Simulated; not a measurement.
# TaW5: what a guessed cell relaxes into, part 3 of 3

The task: take a trial cell of TaW5 to zero force and stress.

DFT PBE, scalar-relativistic, plane waves, PAW.

## 4. Full relaxation

The end of the coarse run is made exact in the group found at a tolerance of 0.06 Å and reduced to its primitive cell.

input.yaml reads:

```yaml
crystal:
  lattice:
    - [2.9967018869, 0.0, 0.0]
    - [-1.4983509435, 2.5952199617, 0.0]
    - [0.0, 0.0, 12.9964800653]
  atoms:
    - { symbol: Ta, position: [0.0, 0.0, 0.5] }
    - { symbol: W, position: [0.6666666667, 0.3333333333, 0.6729924399] }
    - { symbol: W, position: [0.3333333333, 0.6666666667, 0.3270075601] }
    - { symbol: W, position: [0.6666666667, 0.3333333333, 0.1656317178] }
    - { symbol: W, position: [0.0, 0.0, 0.0] }
    - { symbol: W, position: [0.3333333333, 0.6666666667, 0.8343682822] }
basis:
  ecutwfc: 420
kpoints:
  mp_grid: { grid: [12, 12, 4] }
hamiltonian:
  xc: pbe
scf:
  occupations: { method: gaussian, width: 0.1 }
output:
  forces: true
  stress: true
  eigenvalues: true
  write_density: true
  write_potential: true
  elf: true
  volumetric_format: npy
relax:
  adjacent_minimum: "off"
  f_tol: 0.01
  max_steps: 80
  cell: { stress_tol: 0.05 }
```

Command:

```console
$ dft run input.yaml --threads 1 --pin off --max-ram 2560MiB --backend cpu --events-out ev --progress --plain --runs-dir out
```

What it wrote:

```text
Warning: RAYON_NUM_THREADS=1 ignored (pool sized by the plan → 1); use --threads N
[... 9 set-up lines as earlier in the session ...]
Crystal: 6 atoms, lattice volume = 101.075 Å³
Basis set: ecut = 420 eV, 1939 PW (Γ), exchange–correlation on 48×48×180 points (8 copies of the dense FFT grid, shifted against one another)
Bands: 50, of which v1, the nominal top of the filled ones, is band 42 counted from 1 (41 counted from 0)
[... 2 set-up lines as earlier in the session ...]
k-points: 69 of 576
[... 8 set-up lines as earlier in the session ...]
SCF iter   1: F=—  HF=-61854.217017 eV  |F-HF|=—  |Δ(HF+E_count)|=         —  Δρ=1.23e-2  dr2=3.30e0  ethr=1.77e-3  ⟨swp⟩=4.2  Hψ=12568  notcnv=0
preconditioner: auto → Kerker (q_TF=auto, 2.640 Å⁻¹)  [metal: Δε(μ)=0.026 eV  Ē_g=4.587 eV  σ=0.100 eV  W_gap=0.14  n_scr=40 (ndim 8)  ℏωp=21.9 eV  f_vac=0.000  D(μ)=4.49/eV (n_scr^D=52)]
SCF iter   2: F=—  HF=-61854.160686 eV  |F-HF|=—  |Δ(HF+E_count)|=   5.63e-2  Δρ=6.65e-3  dr2=1.04e0  ethr=1.77e-3  ⟨swp⟩=1.0  Hψ=4002  notcnv=0  defer=2
SCF iter   3: F=—  HF=-61854.135541 eV  |F-HF|=—  |Δ(HF+E_count)|=   2.51e-2  Δρ=8.09e-4  dr2=1.32e-3  ethr=1.25e-3  ⟨swp⟩=1.1  Hψ=3293  notcnv=0  defer=4
SCF iter   4: F=—  HF=-61854.135280 eV  |F-HF|=—  |Δ(HF+E_count)|=   2.61e-4  Δρ=1.74e-4  dr2=2.37e-4  ethr=1.59e-6  ⟨swp⟩=2.0  Hψ=4490  notcnv=0  defer=4
SCF iter   5: F=—  HF=-61854.135266 eV  |F-HF|=—  |Δ(HF+E_count)|=   1.44e-5  Δρ=4.91e-5  dr2=7.19e-6  ethr=2.86e-7  ⟨swp⟩=1.3  Hψ=3357  notcnv=0  defer=4
SCF iter   6: F=—  HF=-61854.135268 eV  |F-HF|=—  |Δ(HF+E_count)|=   2.45e-6  Δρ=1.14e-5  dr2=2.20e-7  ethr=8.66e-9  ⟨swp⟩=2.1  Hψ=4212  notcnv=0  defer=41
SCF iter   7: F=-61854.135268 eV  HF=-61854.135268 eV  |F-HF|=6.43e-9  |Δ(HF+E_count)|=   2.20e-8  Δρ=2.01e-6  dr2=8.72e-9  ethr=1.20e-10  ⟨swp⟩=14.2  Hψ=23088  notcnv=0
SCF 1 converged in 7 iterations: F = -61854.135268 eV  dr2 = 8.72e-9
relax step   1: F+E_penalty+E_count = -61854.13526836 eV  Δ(F+E_penalty+E_count) = +0.000e0 eV  max|allowed force component| = 2.111e-1 eV/Å  Δτ_max = 0.0000 Å  P = +0.851 GPa  Ω = 101.075 Å³  (7 SCF iters, dr2 threshold 1.00e-7 eV, accepted)
Crystal: 6 atoms, lattice volume = 103.539 Å³
Basis set: ecut = 420 eV, 2023 PW (Γ), exchange–correlation on 48×48×180 points (8 copies of the dense FFT grid, shifted against one another)
[... 2 set-up lines as earlier in the session ...]
iter 1 solved again at ethr=2.15e-3 eV; its pass at ethr=3.10e-3 eV (dr2=1.79e0 eV) is discarded
SCF iter   1: F=—  HF=-61854.151708 eV  |F-HF|=—  |Δ(HF+E_count)|=         —  Δρ=9.52e-3  dr2=1.79e0  ethr=2.15e-3  ⟨swp⟩=1.0  Hψ=18277  notcnv=0
preconditioner: auto → Kerker (q_TF=auto, 2.630 Å⁻¹)  [metal: Δε(μ)=0.015 eV  Ē_g=4.538 eV  σ=0.100 eV  W_gap=0.09  n_scr=40 (ndim 8)  ℏωp=21.6 eV  f_vac=0.000  D(μ)=3.47/eV (n_scr^D=28)]
SCF iter   2: F=—  HF=-61854.116593 eV  |F-HF|=—  |Δ(HF+E_count)|=   3.51e-2  Δρ=5.28e-3  dr2=5.79e-1  ethr=2.15e-3  ⟨swp⟩=1.0  Hψ=3450  notcnv=0
SCF iter   3: F=—  HF=-61854.100275 eV  |F-HF|=—  |Δ(HF+E_count)|=   1.63e-2  Δρ=6.31e-4  dr2=8.30e-4  ethr=6.97e-4  ⟨swp⟩=1.4  Hψ=3502  notcnv=0
SCF iter   4: F=—  HF=-61854.100322 eV  |F-HF|=—  |Δ(HF+E_count)|=   4.69e-5  Δρ=1.39e-4  dr2=5.30e-5  ethr=1.00e-6  ⟨swp⟩=2.1  Hψ=4756  notcnv=0  defer=2
SCF iter   5: F=—  HF=-61854.100343 eV  |F-HF|=—  |Δ(HF+E_count)|=   2.05e-5  Δρ=2.84e-5  dr2=2.28e-6  ethr=6.39e-8  ⟨swp⟩=2.3  Hψ=4453  notcnv=0  defer=2
SCF iter   6: F=-61854.100343 eV  HF=-61854.100343 eV  |F-HF|=5.47e-8  |Δ(HF+E_count)|=   1.49e-7  Δρ=7.08e-6  dr2=8.78e-8  ethr=7.23e-10  ⟨swp⟩=13.6  Hψ=24461  notcnv=0
SCF 2 converged in 6 iterations: F = -61854.100343 eV  dr2 = 8.78e-8
relax step   2: F+E_penalty+E_count = -61854.10034266 eV  Δ(F+E_penalty+E_count) = +3.493e-2 eV  max|allowed force component| = 2.405e-1 eV/Å  Δτ_max = 0.0280 Å  P = -4.694 GPa  Ω = 103.539 Å³  energy of the carried Pulay correction = -9.960e-4 eV  (6 SCF iters, dr2 threshold 6.00e-7 eV, rejected (line search))
Crystal: 6 atoms, lattice volume = 101.146 Å³
iter 1 solved again at ethr=2.54e-3 eV; its pass at ethr=3.10e-3 eV (dr2=2.11e0 eV) is discarded
SCF iter   1: F=—  HF=-61854.200103 eV  |F-HF|=—  |Δ(HF+E_count)|=         —  Δρ=9.70e-3  dr2=2.11e0  ethr=2.54e-3  ⟨swp⟩=1.0  Hψ=17862  notcnv=0
preconditioner: auto → Kerker (q_TF=auto, 2.640 Å⁻¹)  [metal: Δε(μ)=0.021 eV  Ē_g=4.610 eV  σ=0.100 eV  W_gap=0.12  n_scr=40 (ndim 8)  ℏωp=21.8 eV  f_vac=0.000  D(μ)=4.48/eV (n_scr^D=52)]
SCF iter   2: F=—  HF=-61854.163080 eV  |F-HF|=—  |Δ(HF+E_count)|=   3.70e-2  Δρ=5.25e-3  dr2=6.53e-1  ethr=2.54e-3  ⟨swp⟩=1.0  Hψ=3450  notcnv=0
SCF iter   3: F=—  HF=-61854.146610 eV  |F-HF|=—  |Δ(HF+E_count)|=   1.65e-2  Δρ=5.43e-4  dr2=1.29e-3  ethr=7.87e-4  ⟨swp⟩=1.4  Hψ=3505  notcnv=0  defer=1
SCF iter   4: F=—  HF=-61854.146655 eV  |F-HF|=—  |Δ(HF+E_count)|=   4.49e-5  Δρ=1.20e-4  dr2=1.72e-5  ethr=1.56e-6  ⟨swp⟩=2.1  Hψ=4033  notcnv=0
SCF iter   5: F=—  HF=-61854.146651 eV  |F-HF|=—  |Δ(HF+E_count)|=   3.93e-6  Δρ=2.60e-5  dr2=3.16e-6  ethr=2.07e-8  ⟨swp⟩=2.0  Hψ=4651  notcnv=0
SCF iter   6: F=—  HF=-61854.146651 eV  |F-HF|=—  |Δ(HF+E_count)|=   1.79e-7  Δρ=5.79e-6  dr2=3.52e-8  ethr=3.80e-9  ⟨swp⟩=1.1  Hψ=3483  notcnv=0
SCF iter   7: F=—  HF=-61854.146651 eV  |F-HF|=—  |Δ(HF+E_count)|=   7.85e-9  Δρ=1.13e-6  dr2=2.92e-9  ethr=4.24e-11  ⟨swp⟩=2.1  Hψ=4703  notcnv=0
SCF iter   8: F=—  HF=-61854.146651 eV  |F-HF|=—  |Δ(HF+E_count)|=  3.06e-10  Δρ=1.68e-7  dr2=6.24e-11  ethr=3.52e-12  ⟨swp⟩=1.8  Hψ=3911  notcnv=0  defer=1
SCF iter   9: F=-61854.146651 eV  HF=-61854.146651 eV  |F-HF|=3.64e-11  |Δ(HF+E_count)|=  1.46e-11  Δρ=3.98e-8  dr2=2.38e-12  ethr=1.00e-12  ⟨swp⟩=9.4  Hψ=16163  notcnv=0
SCF 3 converged in 9 iterations: F = -61854.146651 eV  dr2 = 2.38e-12
relax step   3: F+E_penalty+E_count = -61854.14665099 eV  Δ(F+E_penalty+E_count) = -1.138e-2 eV  max|allowed force component| = 1.624e-1 eV/Å  Δτ_max = 0.0208 Å  P = +0.626 GPa  Ω = 101.146 Å³  energy of the carried Pulay correction = -2.897e-5 eV  (9 SCF iters, accepted)
[... 12 lines left out ...]
relax step   4: F+E_penalty+E_count = -61854.15055449 eV  Δ(F+E_penalty+E_count) = -3.904e-3 eV  max|allowed force component| = 2.293e-2 eV/Å  Δτ_max = 0.0151 Å  P = -0.277 GPa  Ω = 101.549 Å³  energy of the carried Pulay correction = -1.935e-4 eV  (6 SCF iters, dr2 threshold 6.00e-7 eV, accepted)
[... 11 lines left out ...]
relax step   5: F+E_penalty+E_count = -61854.15071728 eV  Δ(F+E_penalty+E_count) = -1.628e-4 eV  max|allowed force component| = 6.026e-3 eV/Å  Δτ_max = 0.0016 Å  P = +0.082 GPa  Ω = 101.422 Å³  energy of the carried Pulay correction = -1.418e-4 eV  (6 SCF iters, dr2 threshold 3.25e-7 eV, accepted)
[... 11 lines left out ...]
relax step   6: F+E_penalty+E_count = -61854.15071877 eV  Δ(F+E_penalty+E_count) = -1.488e-6 eV  max|allowed force component| = 3.020e-4 eV/Å  Δτ_max = 0.0003 Å  P = -0.009 GPa  Ω = 101.453 Å³  energy of the carried Pulay correction = -1.546e-4 eV  (6 SCF iters, accepted)
[... 1 set-up line as earlier in the session ...]
iter 1 solved again at ethr=1.35e-8 eV; its pass at ethr=3.10e-3 eV (dr2=1.12e-5 eV) is discarded
SCF iter   1: F=—  HF=-61854.150886 eV  |F-HF|=—  |Δ(HF+E_count)|=         —  Δρ=1.18e-4  dr2=4.20e-7  ethr=1.35e-8  ⟨swp⟩=4.0  Hψ=23061  notcnv=0
preconditioner: auto → Kerker (q_TF=auto, 2.639 Å⁻¹)  [metal: Δε(μ)=0.022 eV  Ē_g=4.601 eV  σ=0.100 eV  W_gap=0.12  n_scr=40 (ndim 8)  ℏωp=21.8 eV  f_vac=0.000  D(μ)=4.25/eV (n_scr^D=40)]
SCF iter   2: F=—  HF=-61854.150918 eV  |F-HF|=—  |Δ(HF+E_count)|=   3.20e-5  Δρ=6.03e-5  dr2=1.11e-7  ethr=5.06e-10  ⟨swp⟩=1.2  Hψ=3465  notcnv=0
SCF iter   3: F=—  HF=-61854.150924 eV  |F-HF|=—  |Δ(HF+E_count)|=   5.91e-6  Δρ=9.19e-7  dr2=2.44e-10  ethr=1.34e-10  ⟨swp⟩=2.0  Hψ=5106  notcnv=0
iter 4 did not close the SCF: its close was put off for the readings that it lacked (scf_convergence_deferred on its scf_iter line)
SCF iter   4: F=-61854.150924 eV  HF=-61854.150924 eV  |F-HF|=1.46e-11  |Δ(HF+E_count)|=  8.73e-11  Δρ=1.47e-7  dr2=8.56e-12  ethr=1.00e-12  ⟨swp⟩=2.0  Hψ=5750  notcnv=0
iter 5 did not close the SCF: its close was put off for the readings that it lacked (scf_convergence_deferred on its scf_iter line)
SCF iter   5: F=-61854.150924 eV  HF=-61854.150924 eV  |F-HF|=0.00e0  |Δ(HF+E_count)|=  1.46e-11  Δρ=2.87e-8  dr2=4.56e-13  ethr=1.00e-12  ⟨swp⟩=1.0  Hψ=3450  notcnv=0
iter 6 did not close the SCF: its close was put off for the readings that it lacked (scf_convergence_deferred on its scf_iter line)
SCF iter   6: F=-61854.150924 eV  HF=-61854.150924 eV  |F-HF|=2.91e-11  |Δ(HF+E_count)|=  7.28e-12  Δρ=5.41e-9  dr2=2.89e-14  ethr=1.00e-12  ⟨swp⟩=1.0  Hψ=3450  notcnv=0
iter 7 did not close the SCF: its close was put off for the readings that it lacked (scf_convergence_deferred on its scf_iter line)
SCF iter   7: F=-61854.150924 eV  HF=-61854.150924 eV  |F-HF|=2.91e-11  |Δ(HF+E_count)|=  3.64e-11  Δρ=8.32e-10  dr2=7.93e-16  ethr=1.00e-12  ⟨swp⟩=1.0  Hψ=3450  notcnv=0
SCF iter   8: F=-61854.150924 eV  HF=-61854.150924 eV  |F-HF|=1.46e-11  |Δ(HF+E_count)|=  1.46e-11  Δρ=3.13e-10  dr2=8.03e-17  ethr=1.00e-12  ⟨swp⟩=2.8  Hψ=8789  notcnv=0
SCF 7 converged in 8 iterations: F = -61854.150924 eV  dr2 = 8.03e-17
relax step   7: F+E_penalty+E_count = -61854.15092421 eV  Δ(F+E_penalty+E_count) = -2.054e-4 eV  max|allowed force component| = 2.970e-4 eV/Å  Δτ_max = 0.0000 Å  P = -0.009 GPa  Ω = 101.453 Å³  stress off target by 1.83e-2 GPa  SCF on the basis re-selected at this cell (its energy is not comparable with the rows above)  (8 SCF iters)
basis re-selected at this cell: Δ(F+E_penalty+E_count) = -2.054e-4 eV, ΔP = +0.000 GPa vs the last step (what re-selecting the basis moved, of the pressure what is left beyond the Pulay correction that the steps carried, after the strain that the cell walked since its last selection, with what the two solves' SCF thresholds leave and, on support functions, any second-order correction that the steps lacked; it is no measure of the basis error at this ecutwfc). This SCF's stress stands 1.83e-2 GPa from its target on what of the cell is left free (relax.cell.stress_tol is 5.00e-2 GPa) and its largest allowed force component is 2.97e-4 eV/Å (relax.f_tol is 1.00e-2 eV/Å): within both
SCF converged after 8 iterations
Free energy (F): -61854.150924 eV
Harris-Foulkes:  -61854.150924 eV  (|F-HF|=1.46e-11)
Internal energy: -61854.129668 eV  (E = F + TS)
E sigma→0 (E₀):  -61854.140296 eV
Entropy (-TS):   -0.021257 eV (-3.543 meV/atom)
Fermi energy:    20.654697 eV
--- Per-component energies (eV) ---
  E_band       = -596.263495
  E_kinetic    = 2610.407069
  E_local      = -3862.192183  (includes V_loc(G=0)·N_el)
  E_nonlocal   = 19.249971
  E_hartree    = 1384.092760
  E_xc         = -1550.440915
  E_vxc        = -1394.485397  (∫ρ·V_xc dr)
  E_paw        = -51208.915306  (= ΣΔE_a)
  E_vpaw       = -737.428314  (= ΣTr[D̂ρ^β])
  E_aug_tail   = -0.000162  (compensation charges beyond the density's cutoff)
  E_ewald      = -9246.330903
  E_smearing   = -0.021257  (= −TS)
  E_closure    = 0.000000  (closes the sum)
  Σ components = -61854.150924   (vs F -61854.150924, Δ=0.00e0)
--- Forces (eV/Å), atoms counted from 1 ---
  atom   1  Ta    -0.00000000     0.00000000     0.00000000
  atom   2  W     -0.00000000    -0.00000000     0.00012361
  atom   3  W      0.00000000     0.00000000    -0.00012361
  atom   4  W     -0.00000000     0.00000000    -0.00029699
  atom   5  W     -0.00000000     0.00000000     0.00000000
  atom   6  W      0.00000000    -0.00000000     0.00029699
  max |Σ_I F_I| component: 5.78e-19 eV/Å
--- Stress (GPa, compression-positive) ---
       -0.004524      -0.000000       0.000000
        0.000000      -0.004524      -0.000000
        0.000000      -0.000000      -0.018292
  P = ⅓ Tr σ = -0.0091 GPa (-0.091 kbar)
--- Band table (eV; the first three rows and the last of 69) ---
  k-point 0: bands = ["-53.1180", "-53.0388", "-52.9985", "-52.9040", "-52.9003", "-46.7968", "-17.9351", "-17.6360", "-17.2974", "-17.1747", "-17.1747", "-17.0780", "-17.0780", "-16.9963", "-16.9963", "-16.8857", "-16.8857", "-16.8740", "-16.8674", "-16.8674", "-16.6691", "-13.3335", "-12.9882", "-12.9882", "11.7589", "13.0703", "13.2474", "15.1630", "15.2022", "15.4975", "18.9863", "18.9863", "19.1851", "19.1851", "19.7373", "19.7373", "19.8630", "19.8630", "20.0329", "20.0329", "20.1718", "20.3648", "20.5265", "20.6385", "20.6385", "20.7224", "21.9393", "22.4161", "22.4161", "22.6237"]
  k-point 1: bands = ["-53.1180", "-53.0388", "-52.9985", "-52.9041", "-52.9001", "-46.7968", "-17.9327", "-17.6450", "-17.2830", "-17.1747", "-17.1747", "-17.0781", "-17.0781", "-16.9961", "-16.9961", "-16.8891", "-16.8861", "-16.8861", "-16.8671", "-16.8671", "-16.6618", "-13.3335", "-12.9881", "-12.9881", "11.8438", "12.5976", "13.8037", "14.9318", "15.2342", "15.5161", "19.0272", "19.0272", "19.2065", "19.2065", "19.6532", "19.6532", "19.6732", "19.6732", "19.8748", "20.1527", "20.2008", "20.2008", "20.7538", "20.7538", "20.9426", "21.1689", "21.8115", "22.3205", "22.3205", "22.5262"]
  k-point 2: bands = ["-53.1180", "-53.0388", "-52.9985", "-52.9042", "-52.9000", "-46.7968", "-17.9304", "-17.6536", "-17.2683", "-17.1746", "-17.1746", "-17.0782", "-17.0782", "-16.9959", "-16.9959", "-16.9042", "-16.8865", "-16.8865", "-16.8668", "-16.8668", "-16.6552", "-13.3336", "-12.9881", "-12.9881", "12.0091", "12.2728", "14.3975", "14.4678", "15.2423", "15.5253", "19.0820", "19.0820", "19.2337", "19.2337", "19.5270", "19.5270", "19.5872", "19.5872", "19.7617", "19.9904", "20.3084", "20.3084", "20.8441", "20.8441", "21.4244", "21.4900", "21.7819", "22.0133", "22.3995", "22.3995"]
  k-point 68: bands = ["-53.0362", "-52.9807", "-52.9807", "-52.8859", "-52.8859", "-46.7394", "-17.7221", "-17.7173", "-17.7173", "-17.5476", "-17.5476", "-17.5142", "-17.3392", "-17.3392", "-17.2941", "-17.1879", "-16.9751", "-16.9751", "-16.9434", "-16.8942", "-16.8942", "-13.4695", "-13.4695", "-13.2534", "16.8449", "16.8756", "16.8756", "17.1070", "17.1358", "17.1358", "17.3333", "17.3515", "17.3515", "17.6066", "17.8032", "17.8032", "19.4377", "19.4740", "19.4740", "19.5288", "19.8275", "19.8275", "22.6831", "22.6831", "22.8052", "22.8608", "23.0369", "23.0369", "24.3683", "24.4196"]
--- Relaxed structure (6 steps of the walk, 5 accepted, 1 SCFs on fresh bases) ---
  F+E_penalty+E_count = -61854.15092421 eV   max|allowed force component| = 2.970e-4 eV/Å   (the final SCF, on the basis selected at the relaxed cell)
  cell:  # Å, volume = 101.4535 Å³
    - [3.0181626806902173, 2.9074194743583676e-11, 3.185659650990485e-19]
    - [-1.5090813403702876, 2.6138055542173317, -6.371319301981046e-19]
    - [1.3815976267109883e-18, -2.392997285026845e-18, 12.860297743106479]
  atoms:
    - { symbol: Ta, position: [-2.8929650364098795e-33, 9.62964972193618e-35, 0.5] }
    - { symbol: W, position: [0.6666666666666666, 0.33333333333333326, 0.6726506653960564] }
    - { symbol: W, position: [0.33333333333333326, 0.6666666666666666, 0.32734933460394355] }
    - { symbol: W, position: [0.6666666666666666, 0.33333333333333326, 0.16462681607580149] }
    - { symbol: W, position: [1.4675562356171835e-33, 1.1667887470209309e-34, 1.6684551002086696e-20] }
    - { symbol: W, position: [0.33333333333333326, 0.6666666666666666, 0.8353731839241987] }
```

Wall time 4.4 min (1 thread of Intel Xeon at 2.50GHz (Skylake/Cascade Lake), shared host); peak memory 0.58 GiB.

The steps of the relaxation:

| step | energy from step 1 (eV/cell) | largest force component (eV/Å) | pressure (GPa) | volume (Å³) |
| --- | --- | --- | --- | --- |
| 1 | 0.0000 | 0.2111 | 0.85 | 101.07 |
| 2 | 0.0349 | 0.2405 | -4.69 | 103.54 |
| 3 | -0.0114 | 0.1624 | 0.63 | 101.15 |
| 4 | -0.0153 | 0.0229 | -0.28 | 101.55 |
| 5 | -0.0154 | 0.0060 | 0.08 | 101.42 |
| 6 | -0.0155 | 0.0003 | -0.01 | 101.45 |
| 7 | -0.0157 | 0.0003 | -0.01 | 101.45 |

Step 1 is the start. Step 7 repeats the geometry before it on a plane-wave basis chosen anew for that cell, so its energy need not be comparable with the rows above. Step 2 was tried and not accepted.

|  | before | after | change |
| --- | --- | --- | --- |
| a (Å) | 2.997 | 3.018 | +0.7 % |
| b (Å) | 2.997 | 3.018 | +0.7 % |
| c (Å) | 12.996 | 12.860 | -1.0 % |
| volume (Å³/atom) | 16.85 | 16.91 | +0.4 % |
| shortest distance (Å) | 2.719 | 2.723 | +0.2 % |
| space group (0.01 Å) | P-3m1 | P-3m1 | same |

Forces and stress were held to the start's 12 operations: a distortion of lower symmetry was not tested.

Density in a lattice plane of the grid's cell (edges 3.02 and 12.86 Å, at 0.000 of the third edge), which holds Ta and W.

Ten even steps from '0' (0.18 e/Å³) to '9' (4.53 e/Å³):
```
730003
000000
000100
000100
000000
000100
000100
000000
630003
781018
630003
000000
000100
000100
000000
000100
000100
000000
730003
791019
```
Columns run along the first of these edges and rows up along the second, over one cell in 6 and 20 even steps from the bottom left corner. Atoms in the plane (fractional): Ta at (1.00, 0.50), W at (0.00, 0.00).

ELF in the same plane.

Values, 12 rows by 6 columns:
```
0.24 0.28 0.37 0.33 0.37 0.28
0.45 0.28 0.23 0.39 0.23 0.28
0.37 0.38 0.38 0.38 0.38 0.38
0.51 0.32 0.23 0.36 0.22 0.32
0.19 0.21 0.36 0.39 0.36 0.21
0.02 0.67 0.26 0.31 0.26 0.67
0.19 0.21 0.36 0.39 0.36 0.21
0.51 0.32 0.22 0.36 0.23 0.32
0.37 0.38 0.38 0.38 0.38 0.38
0.45 0.28 0.23 0.39 0.23 0.28
0.24 0.28 0.37 0.33 0.37 0.28
0.00 0.66 0.26 0.37 0.26 0.66
```
Columns run along the first of these edges and rows up along the second, over one cell in 6 and 12 even steps from the bottom left corner. Atoms in the plane (fractional): Ta at (1.00, 0.50), W at (0.00, 0.00).

Both are smooth fields of the valence electrons: close to the nuclei they are not physical.

Outside the cores ELF peaks at 0.66 between the atoms, 1.7 Å from Ta.

## 5. The same system, input altered

input.yaml reads:

```yaml
crystal:
  lattice:
    - [2.11271388, 0.0, 0.0]
    - [-1.05635694, 1.82966389, 0.0]
    - [0.0, 0.0, 9.00220842]
  atoms:
    - { symbol: Ta, position: [0.0, 0.0, 0.5] }
    - { symbol: W, position: [0.6666666667, 0.3333333333, 0.6726506654] }
    - { symbol: W, position: [0.3333333333, 0.6666666667, 0.3273493346] }
    - { symbol: W, position: [0.6666666667, 0.3333333333, 0.1646268161] }
    - { symbol: W, position: [0.0, 0.0, 0.0] }
    - { symbol: W, position: [0.3333333333, 0.6666666667, 0.8353731839] }
basis:
  ecutwfc: 420
kpoints:
  mp_grid: { grid: [12, 12, 4] }
hamiltonian:
  xc: pbe
scf:
  occupations: { method: gaussian, width: 0.1 }
  max_iter: 100
output:
  forces: true
  eigenvalues: true
  stress: true
```

Command:

```console
$ dft run input.yaml --threads 1 --pin off --max-ram 2560MiB --backend cpu --events-out ev --progress --plain --runs-dir out
```

What it wrote (excerpt; [...] marks lines left out):

```text
Warning: RAYON_NUM_THREADS=1 ignored (pool sized by the plan → 1); use --threads N
[...]
[... 4 set-up lines as earlier in the session ...]
[...]
Crystal: 6 atoms, lattice volume = 34.799 Å³
[...]
  atom   3  W      0.00000000     0.00000000    15.45751633
  atom   4  W      0.00000000    -0.00000000    -1.98927273
  atom   5  W     -0.00000000     0.00000000     0.00000000
  atom   6  W      0.00000000     0.00000000     1.98927273
[...]
--- Stress (GPa, compression-positive) ---
     2143.771764       0.000000      -0.000000
        0.000000    2143.771764       0.000000
       -0.000000       0.000000    2609.966702
  P = ⅓ Tr σ = 2299.1701 GPa (22991.701 kbar)
--- Band table (eV; the first three rows and the last of 69) ---
[...]
```

Wall time 58 s (1 thread of Intel Xeon at 2.50GHz (Skylake/Cascade Lake), shared host); peak memory 0.41 GiB.

## 6. Checking the result

This run ends as converged. It gives a pressure of 2299 GPa and a largest force of 15.5 eV/Å, far from the sound run.

The structure was scaled down until the atoms press into each other. The shortest distance in the input is 1.91 Å, between atoms 3 (W) and 4 (W).

Remedy: use the intended lattice or bond lengths.

| run | ending | energy change | pressure (GPa) | gap (eV) | force (eV/Å) | cycles | time |
| --- | --- | --- | --- | --- | --- | --- | --- |
| step 4 | converged | 0 | 0.0 | 0.00 | 0.00 | - | 4.4 min |
| altered | converged | +32.08 eV/atom | 2299.2 | 0.00 | 15.46 | 15 | 58 s |

Changing the structure moves the energy by +32.08 eV/atom, and the pressure goes from 0.0 to 2299.2 GPa and the largest force goes from 0.00 to 15.46 eV/Å.

## 7. Summary of results

This closing draws on all 3 parts. Changes of volume or cell count from the first structure of part 1.

| quantity | value |
| --- | --- |
| symmetry at the end (tolerance 0.05 Å) | space group P-3m1 (No. 164) |
| conventional cell | a = 3.018 Å, b = 3.018 Å, c = 12.860 Å, α = 90.00°, β = 90.00°, γ = 120.00° |
| volume | 16.91 Å³/atom |
| energy over the elements | +0.37 eV/atom |
| gap on the mesh | none (metal) |

The space group P-3m1 (No. 164) is kept, and the volume per atom shrinks by 1.9 % from the first guess. The formation energy is positive, so the separate elements lie lower. No finished test with a distortion of lower symmetry is shown, so the end may be a saddle point. The runs treat Ta, W without spin-orbit coupling.
